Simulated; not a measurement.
# NbCu: from a guess to a relaxed structure, part 2 of 2

The task: take a trial cell of NbCu to zero force and stress.

DFT PBE, scalar-relativistic, plane waves, PAW. The steps go on from the part before.

**4. Spin check on a coarse mesh**

input.yaml reads:

```yaml
crystal:
  lattice:
    - [0.0, 2.5622060269, 2.5622060269]
    - [2.5622060269, 0.0, 2.5622060269]
    - [2.5622060269, 2.5622060269, 0.0]
  atoms:
    - { symbol: Nb, position: [0.0, 0.0, 0.0], spin: 1.0 }
    - { symbol: Cu, position: [0.5, 0.5, 0.5] }
basis:
  ecutwfc: 420
kpoints:
  mp_grid: { grid: [6, 6, 6] }
hamiltonian:
  xc: pbe
scf:
  occupations: { method: gaussian, width: 0.1 }
  lower_state_search: "off"
output:
  forces: true
  stress: true
  eigenvalues: true
  populations: true
magnetization:
  spin_polarized: true
```

On the command line:

```sh
> dft run input.yaml --threads 1 --pin off --max-ram 2048MiB --backend cpu --events-out ev --progress --plain --runs-dir out
```

Standard output, shortened:

```text
[...]
SCF converged after 16 iterations
Magnetization: 0.0000 μB (16.0000 up, 16.0000 down)
Absolute magnetization: 0.0000 μB (∫|ρ↑−ρ↓|, with the PAW one-centre terms)
Spin contamination: 0.0000 ħ² per cell (⟨S²⟩ above its minimum at these occupations)
Per-site moments (μB) at R_I (Å): [(1.3477604824539369e-6, 1.0569099860962503), (1.5459451245800665e-6, 1.0569099860962503)]
Free energy (F): -11176.015818 eV
[...]
E sigma→0 (E₀):  -11176.008676 eV
Entropy (-TS):   -0.014285 eV (-7.142 meV/atom)
Fermi energy:    15.163783 eV
[...]
--- Forces (eV/Å), atoms counted from 1 ---
  atom   1  Nb    -0.00000000     0.00000000    -0.00000000
  atom   2  Cu     0.00000000    -0.00000000    -0.00000000
[...]
--- Stress (GPa, compression-positive) ---
       -0.144487      -0.000000       0.000000
       -0.000000      -0.144487       0.000000
       -0.000000      -0.000000      -0.144487
  P = ⅓ Tr σ = -0.1445 GPa (-1.445 kbar)
--- Band table (eV; the first three rows and the last of 32) ---
  k-point 0 ↑: bands = ["-98.0526", "-55.4028", "-55.4028", "-55.4028", "-39.9166", "-15.8693", "-15.8693", "-15.8693", "8.1045", "10.8995", "10.8995", "11.2122", "11.2122", "11.2122", "16.2068", "16.2068", "16.2068", "17.5806", "17.5806", "23.9653", "23.9653"]
[...]
--- Löwdin populations: 2 sites ---
  site symbol       q [e]    m [muB]
     0     Nb     13.2091     0.0000
     1     Cu     18.5097     0.0000
  spilling = 0.008787 (of n_electrons = 32.000000)
```

It took 1.4 s on 1 thread of Intel Xeon 6975P-C (Granite Rapids), shared host; peak memory 0.36 GiB.

Per atom:

```csv
atom,Löwdin electrons
Nb1,13.21
Cu2,18.51
```

The Löwdin counts miss 0.28 of the 32 electrons, which the atomic orbitals do not span, so they are no charges.

The same cell is solved with trial moments on Nb. The largest site moment that stays is 0.00 μB and the cell's total 0.00 μB. The workflow keeps spin only above 0.25 μB on a site, so the next run goes without spin.

**5. Full relaxation**

The end of the coarse run is made exact in the group found at a tolerance of 0.06 Å and reduced to its primitive cell.

input.yaml reads:

```yaml
crystal:
  lattice:
    - [0.0, 2.5622060269, 2.5622060269]
    - [2.5622060269, 0.0, 2.5622060269]
    - [2.5622060269, 2.5622060269, 0.0]
  atoms:
    - { symbol: Nb, position: [0.0, 0.0, 0.0] }
    - { symbol: Cu, position: [0.5, 0.5, 0.5] }
basis:
  ecutwfc: 420
kpoints:
  mp_grid: { grid: [18, 18, 18] }
hamiltonian:
  xc: pbe
scf:
  occupations: { method: gaussian, width: 0.1 }
output:
  forces: true
  stress: true
  eigenvalues: true
  write_density: true
  write_potential: true
  elf: true
  volumetric_format: npy
relax:
  adjacent_minimum: "off"
  f_tol: 0.01
  max_steps: 80
  cell: { stress_tol: 0.05 }
```

On the command line:

```sh
> dft run input.yaml --threads 1 --pin off --max-ram 2048MiB --backend cpu --events-out ev --progress --plain --runs-dir out
```

Standard output, shortened:

```text
Warning: RAYON_NUM_THREADS=1 ignored (pool sized by the plan → 1); use --threads N
[...]
Pseudopotentials: kind: paw
Pseudopotential: Nb, paw, valence charge 13, recommended cutoff 420 eV (normal), Nb.paw
Pseudopotential: Cu, paw, valence charge 19, recommended cutoff 420 eV (normal), Cu.paw
Functional definition: PBE
[...]
Crystal: 2 atoms, lattice volume = 33.641 Å³
Basis set: ecut = 420 eV, 645 PW (Γ), exchange–correlation on 50×50×50 points (8 copies of the dense FFT grid, shifted against one another)
Bands: 20, of which v1, the nominal top of the filled ones, is band 16 counted from 1 (15 counted from 0)
Symmetry: 48 space group operations
Space group: Fm-3m (ITA 225), of the structure as read, at distance tolerance 3.2e-5 Å
k-points: 195 of 5832
[...]
SCF iter   1: F=—  HF=-11176.012707 eV  |F-HF|=—  |Δ(HF+E_count)|=         —  Δρ=3.38e-3  dr2=3.93e-3  ethr=1.77e-3  ⟨swp⟩=5.1  Hψ=15860  notcnv=0
[...]
  atom   2  Cu     0.00000000     0.00000000     0.00000000
[...]
--- Stress (GPa, compression-positive) ---
       -0.031954       0.000000      -0.000000
        0.000000      -0.031954      -0.000000
        0.000000      -0.000000      -0.031954
  P = ⅓ Tr σ = -0.0320 GPa (-0.320 kbar)
--- Band table (eV; the first three rows and the last of 195) ---
  k-point 0: bands = ["-98.0498", "-55.3999", "-55.3999", "-55.3999", "-39.9223", "-15.8744", "-15.8744", "-15.8744", "8.1051", "10.9016", "10.9016", "11.2147", "11.2147", "11.2147", "16.2052", "16.2052", "16.2052", "17.5786", "17.5786", "23.9669"]
[...]
--- Relaxed structure (1 steps of the walk, 1 accepted, 1 SCFs on fresh bases) ---
  F+E_penalty+E_count = -11176.01325990 eV   max|allowed force component| = 5.246e-29 eV/Å   (the final SCF, on the basis selected at the relaxed cell)
  cell:  # Å, volume = 33.6413 Å³
    - [0.0, 2.5622060269, 2.5622060269]
    - [2.5622060269, 0.0, 2.5622060269]
    - [2.5622060269, 2.5622060269, 0.0]
  atoms:
    - { symbol: Nb, position: [0.0, 0.0, 0.0] }
    - { symbol: Cu, position: [0.5, 0.5, 0.5] }
```

It took 7.9 s on 1 thread of Intel Xeon 6975P-C (Granite Rapids), shared host; peak memory 0.48 GiB.

Relaxation path:

| step | E - E(step 1) (eV/cell) | largest force component (eV/Å) | pressure (GPa) | volume (Å³) |
| --- | --- | --- | --- | --- |
| 1 | 0.0000 | 0.0000 | -0.03 | 33.64 |
| 2 | 0.0000 | 0.0000 | -0.03 | 33.64 |

Step 1 is the start. Step 2 repeats the geometry before it on a plane-wave basis chosen anew for that cell, so its energy need not be comparable with the rows above.

Lengths and angles in the start's conventional setting:

|  | before | after | change |
| --- | --- | --- | --- |
| a (Å) | 5.124 | 5.124 | 0.0 % |
| b (Å) | 5.124 | 5.124 | 0.0 % |
| c (Å) | 5.124 | 5.124 | 0.0 % |
| volume (Å³/atom) | 16.82 | 16.82 | 0.0 % |
| shortest distance (Å) | 2.562 | 2.562 | 0.0 % |
| space group (0.01 Å) | Fm-3m | Fm-3m | same |

The run keeps the 48 symmetry operations of the start, so it could not have lowered the symmetry.

Axes a, b and c in the maps are those of this run's conventional cell (a, b, c = 5.124, 5.124, 5.124 Å).

Density in a lattice plane of the grid's cell (edges 5.12 and 5.12 Å, at 0.000 of the third edge), which holds Nb and Cu.

Ten even steps from ' ' (0.16 e/Å³) to '@' (58.31 e/Å³):
```
                    ..==**==..                  
                      ......                    
                                                
                                                
                                                
                                                
                                                
....                                          ..
**==..                                      ..==
@@##::                                      ::##
**==..                                      ..==
....                                          ..
                                                
                                                
                                                
                                                
                                                
                      ......                    
                    ..==**==..                  
                    ::##@@##::                  
```
Columns run along the first of these edges and rows up along the second, over one cell in 24 and 20 even steps from the bottom left corner. Atoms in the plane (fractional): Nb at (0.00, 0.00), Nb at (0.50, 0.50), Cu at (0.00, 0.50), Cu at (0.50, 0.00).

ELF in the same plane.

Ten even steps from '0' (0.06) to '9' (0.90):
```
458752221136863112225785
887531222123332122213578
775211232111111123211257
332112333222222233321123
222223332222222223332222
222233321123332112333222
111123211257775211232111
332122213578887531222123
863112225785458752221136
994212236873037863221249
863112225785458752221136
332122213578887531222123
111123211257775211232111
222233321123332112333222
222223332222222223332222
332112333222222233321123
775211232111111123211257
887531222123332122213578
458752221136863112225785
037863221249994212236873
```
Columns run along the first of these edges and rows up along the second, over one cell in 24 and 20 even steps from the bottom left corner. Atoms in the plane (fractional): Nb at (0.00, 0.00), Nb at (0.50, 0.50), Cu at (0.00, 0.50), Cu at (0.50, 0.00).

Both are smooth fields of the valence electrons: close to the nuclei they are not physical.

**6. What came out**

This closing draws on all 2 parts. Changes of volume or cell count from the first structure of part 1.

```
                              quantity                                                                      value
symmetry at the end (tolerance 0.05 Å)                                                space group Fm-3m (No. 225)
                     conventional cell  a = 5.124 Å, b = 5.124 Å, c = 5.124 Å, α = 90.00°, β = 90.00°, γ = 90.00°
                                volume                                                              16.82 Å³/atom
              energy over the elements                                                              +0.73 eV/atom
                       gap on the mesh                                                               none (metal)
```

**Reading.** The space group Fm-3m (No. 225) is kept, and the volume per atom shrinks by 35.5 % from the first guess. With a positive formation energy it can't be a ground state. No finished test with a distortion of lower symmetry is shown, so the end may be a saddle point. Other magnetic orders were not searched.
